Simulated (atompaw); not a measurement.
# A PAW (atompaw) potential for Cu, from input to tests

Task: generate the file, and judge it by its logarithmic derivatives, its ghosts and its cutoff.

Program: atompaw 4.2.0.5. Reference atom: PBE, scalar-relativistic, spherical and spin-unpolarised. All values are calculated.

**1. Settings**

The settings as typed:

- element: copper (Cu, Z = 29)
- type: PAW
- frozen core: [Ar]
- valence charge: 11
- reference configuration: 3d10 4s0 4p1
- partial waves: 4s (bound, empty): rc 2.05 bohr; 4s channel at 0.25 Ry: rc 2.05 bohr; 4p (bound): rc 1.00 bohr; 4p channel at 0.4 Ry: rc 1.00 bohr; 3d (bound): rc 1.70 bohr; 3d channel at 1.5 Ry: rc 1.70 bohr
- local potential: bessel scheme, radius 1.65 bohr
- core correction: smooth core density matched at 1.15 bohr
- augmentation charge: sinc compensation charge, radius 2.00 bohr; PAW radius 2.05 bohr; waves and projectors: custom polynom2 7 10 vanderbiltortho

The outer shells as boxes (Hund's rule for the drawing; the calculation is spin-unpolarised):

```
[Ar] core
3d [↑↓][↑↓][↑↓][↑↓][↑↓]
4s [  ]
4p [↑ ][  ][  ]
```

An earlier all-electron run gives the scale for the radii.

All-electron outer shells of the reference configuration (PBE, scalar-relativistic, ld1.x):

| shell | level (eV) | outermost node (bohr) | outermost maximum (bohr) |
| --- | --- | --- | --- |
| 3s | -116.83 | 0.29 | 0.61 |
| 3p | -74.29 | 0.26 | 0.62 |
| 3d | -7.15 | – | 0.60 |
| 4s | -6.07 | 0.89 | 2.21 |
| 4p | -1.71 | 0.97 | 3.35 |

**2. The generation run**

Input file Cu.input:

```
Cu 29
GGA-PBE scalarrelativistic loggrid 1500 logderivrange -3 5 201
4 4 3 0 0 0
4 0 0
4 1 1
0 0 0
c
c
c
v
c
c
v
v
2
2.05 2.00 1.65 1.15
y
0.25
n
y
0.4
n
y
1.5
n
custom polynom2 7 10 vanderbiltortho sinc
bessel
2.05
2.05
1.00
1.00
1.70
1.70
PWSCFOUT
UPFDX 0.0125d0 UPFXMIN -7.d0 UPFZMESH 29.d0
END
```

The run is started by

```console
$ atompaw < Cu.input > Cu.log
```

Output in the file Cu (summary file):

```text
 Completed calculations for Cu (AE)

 Exchange-correlation type: GGA, Perdew-Burke-Ernzerhof

 Radial integration grid is logarithmic 
 r0 =   2.8831811E-04 h =   8.3612251E-03   n =      1500 rmax =   8.0000000E+01

 Scalar relativistic calculation

 AEatom converged in  37 iterations
   nz     =  29.00
   delta  =       6.260700509517E-17

 All Electron Orbital energies:         
  n  l      occupancy      energy
  1  0      2.0000000E+00 -6.5070517E+02
  2  0      2.0000000E+00 -7.8235305E+01
  3  0      2.0000000E+00 -8.5869412E+00
  4  0      0.0000000E+00 -4.4615244E-01
  2  1      6.0000000E+00 -6.7542261E+01
  3  1      6.0000000E+00 -5.4600786E+00
  4  1      1.0000000E+00 -1.2604864E-01
  3  2      1.0000000E+01 -5.2574805E-01

 Total energy
   Total                    :    -3309.39429601126767

 ---
 Completed calculations for Cu (SC)

 Exchange-correlation type: GGA, Perdew-Burke-Ernzerhof

 Radial integration grid is logarithmic 
 r0 =   2.8831811E-04 h =   8.3612251E-03   n =      1500 rmax =   8.0000000E+01

 Scalar relativistic calculation

 SCatom converged in   1 iterations
   nz     =  29.00
   delta  =       8.285706198175E-18

 Valence Electron Orbital energies:         
  n  l      occupancy      energy
   4  0      0.0000000E+00 -4.4615244E-01
   4  1      1.0000000E+00 -1.2604864E-01
   3  2      1.0000000E+01 -5.2574805E-01

 Total energy
   Total                    :    -3309.39429601161282
   Valence                  :     -212.67211591773551

 PAW parameters: 
       lmax =            2
         rc =    2.0537620943916881     
        irc =         1062
   rc_shape =    2.0028797864402481     
    rc_vloc =    1.6524306692165767     
    rc_core =    1.1533135702163577     
   Vloc: truncated form - Vps(r)=A.sin(qr)/r for r<rc
   Projector type: improved polynomial pseudization + Vanderbilt ortho.
   Sinc^2 compensation charge shape zeroed at   2.0029E+00

 Number of basis functions     6
 No.   n  nodes  l      Energy         Cp coeff         Occ
  1    4    3    0   -0.4461524E+00  0.2134115E+04  0.0000000E+00
  2  999    4    0    0.2500000E+00  0.4618479E+03  0.0000000E+00
  3    4    2    1   -0.1260486E+00 -0.8823184E+04  0.1000000E+01
  4  999    3    1    0.4000000E+00 -0.1159341E+04  0.0000000E+00
  5    3    0    2   -0.5257481E+00 -0.2373288E+02  0.1000000E+02
  6  999    1    2    0.1500000E+01  0.1071614E+03  0.0000000E+00

 Eigenvalues of overlap operator (in the basis of projectors):
    1        4.73330192E-01
    2        4.33927361E+00
    3        5.20273041E+02
    4        1.02931039E+03
    5        1.39628469E+03
    6        1.02343863E+06

 Orbital leakage outside PAW augmentation regions
   orb  is_core?  %out_of_sphere
   1 0    T           0.00
   2 0    T           0.00
   3 0    T           0.06
   4 0    F          72.53
   2 1    T           0.00
   3 1    T           0.22
   4 1    F          92.72
   3 2    F           7.42

 Summary of PAW energies
   Total valence energy     :   -212.67212070381780
   Smooth energy            :      6.30249686670972
   One center               :   -218.97461757052750
   Smooth kinetic           :     15.31561445556299
   Vloc energy              :      0.29001663018592
   Smooth exch-corr         :    -11.03110238739652
   One-center xc            :   -123.93076139243857
```

It took 3.6 s on 1 thread of AMD EPYC 9R45, shared host.

All-electron and pseudo partial waves u(r) = r·R(r), from the program's wave files:

```csv
r (bohr),3d AE,3d PS,4p AE,4p PS
0.079,0.0608,0.0005,0.0734,-0.0037
0.158,0.2591,0.0038,0.0794,-0.0119
0.237,0.4961,0.0124,0.0169,-0.0197
0.315,0.6966,0.0278,-0.0564,-0.0256
0.394,0.8418,0.0515,-0.1132,-0.0337
0.473,0.9296,0.0835,-0.1445,-0.0464
0.552,0.9696,0.1234,-0.1520,-0.0589
0.631,0.9743,0.1700,-0.1412,-0.0610
0.710,0.9554,0.2219,-0.1177,-0.0500
0.788,0.9223,0.2760,-0.0867,-0.0375
0.867,0.8804,0.3313,-0.0507,-0.0302
0.946,0.8345,0.3838,-0.0126,-0.0111
1.025,0.7872,0.4305,0.0259,0.0259
1.104,0.7403,0.4686,0.0638,0.0638
1.183,0.6947,0.4967,0.1003,0.1003
1.262,0.6512,0.5146,0.1352,0.1352
1.340,0.6106,0.5233,0.1676,0.1676
1.419,0.5718,0.5236,0.1985,0.1985
1.498,0.5354,0.5150,0.2272,0.2272
1.577,0.5014,0.4965,0.2538,0.2538
1.656,0.4696,0.4694,0.2784,0.2784
1.735,0.4400,0.4400,0.3010,0.3010
1.813,0.4127,0.4127,0.3215,0.3215
1.892,0.3869,0.3869,0.3405,0.3405
1.971,0.3629,0.3629,0.3578,0.3578
2.050,0.3404,0.3404,0.3735,0.3735
```

**3. Logarithmic derivatives**

Taken from the files of the generation run. The phase is arctan(r·u′/u) with u = r·R, unwrapped, with energies in Ry. A pole is an energy at which the radial function vanishes at the test radius. The pseudo phase is shifted by a multiple of π to meet the all-electron one at the reference energy. Levels narrower than the energy grid can be missing from the poles. The last column is the largest difference on the grid between −1 and +1 Ry.

```tsv
channel	radius (bohr)	reference (Ry)	poles AE	poles PS	window around the reference with phases within 0.05 rad (Ry)	largest difference near zero (rad)
s	2.05	-0.45	3.35	3.19, 4.56	below 3.8	0.000
p	2.05	-0.13	4.75	4.77	the whole range	0.000
d	2.05	-0.53	-0.25	-0.25	the whole range	0.002
```

Phases (rad) along the scan:

```csv
E (Ry),d AE,d PS,p AE,p PS
-3.00,1.300,1.301,1.282,1.282
-2.52,1.274,1.275,1.253,1.253
-2.04,1.237,1.238,1.216,1.216
-1.56,1.173,1.174,1.166,1.166
-1.08,1.006,1.008,1.095,1.095
-0.60,-0.598,-0.598,0.985,0.985
-0.12,-1.661,-1.660,0.798,0.798
0.36,-1.819,-1.819,0.443,0.443
0.84,-1.921,-1.921,-0.166,-0.166
1.32,-2.035,-2.035,-0.754,-0.754
1.80,-2.202,-2.201,-1.087,-1.087
2.28,-2.501,-2.496,-1.265,-1.264
2.76,-3.062,-3.041,-1.371,-1.371
3.24,-3.734,-3.697,-1.442,-1.441
3.72,-4.143,-4.108,-1.493,-1.492
4.20,-4.354,-4.322,-1.533,-1.532
4.68,-4.474,-4.445,-1.567,-1.565
```

**4. Plane-wave convergence, by spherical Bessel functions**

This step uses the generator's waves and projectors in a separate script. Basis: spherical Bessel functions vanishing at 20 bohr, q² up to the cutoff; potential fixed at the reference.

All-electron valence levels (Ry): 4s -0.4462, 4p -0.1260, 3d -0.5257. The lowest levels of each channel (Ry) by cutoff; the last column sums, over occupied levels, occupation times the distance from the level at 400 Ry. A positive value at high cutoff is not a bound level.

```csv
cutoff (Ry),s #1,p #1,p #2,d #1,f #1,Σ f·Δε (mRy)
8,-0.4438,-0.6934,-0.0323,0.0268,0.0848,5617.7
18,-0.4461,-2.9397,-0.0972,-0.5010,0.0848,274.9
35,-0.4461,-3.9152,-0.1137,-0.5247,0.0848,21.0
55,-0.4461,-4.0314,-0.1150,-0.5250,0.0848,16.7
90,-0.4461,-4.1028,-0.1157,-0.5252,0.0848,14.1
140,-0.4461,-4.1798,-0.1164,-0.5255,0.0848,10.7
180,-0.4461,-4.2406,-0.1170,-0.5256,0.0848,9.2
230,-0.4461,-4.3599,-0.1181,-0.5256,0.0848,7.4
400,-0.4461,-5.0686,-0.1247,-0.5257,0.0848,0.0
```

The sum stays within 10 mRy from 180 Ry and within 1 mRy only somewhere over 300 Ry. The sum leaves out empty levels, which can need more. Ghost test: ghost state, bound below the all-electron valence or empty levels of the same l: p at -69.0 eV.

**5. Results**

```
                                                quantity                     value
               cutoffs for 10 and 1 mRy, occupied levels    180 Ry and over 300 Ry
                                            bound ghosts            p at -68.96 eV
largest phase difference near zero energy, channels read                 0.002 rad
         lowest eigenvalue of the overlap (Bessel basis)                 0.183 (s)
        share of valence orbitals outside the PAW sphere  4s 73 %, 4p 93 %, 3d 7 %
                                                UPF file                   written
```

**Reading.** A bound ghost (p) makes it unfit for use: electrons can fall into a state that the atom doesn't have. By its cutoff, 180 Ry for the looser tolerance, it is very hard. The tighter tolerance needs over 300 Ry, and converged work needs a cutoff nearer that. The slowest occupied level is 4p: taken alone it needs over 300 Ry to come within 1 mRy, against 40 Ry for 3d. Near zero energy the phases of the channels with partial waves agree within 0.002 rad. These are tests on the free atom; a crystal test is still owed.
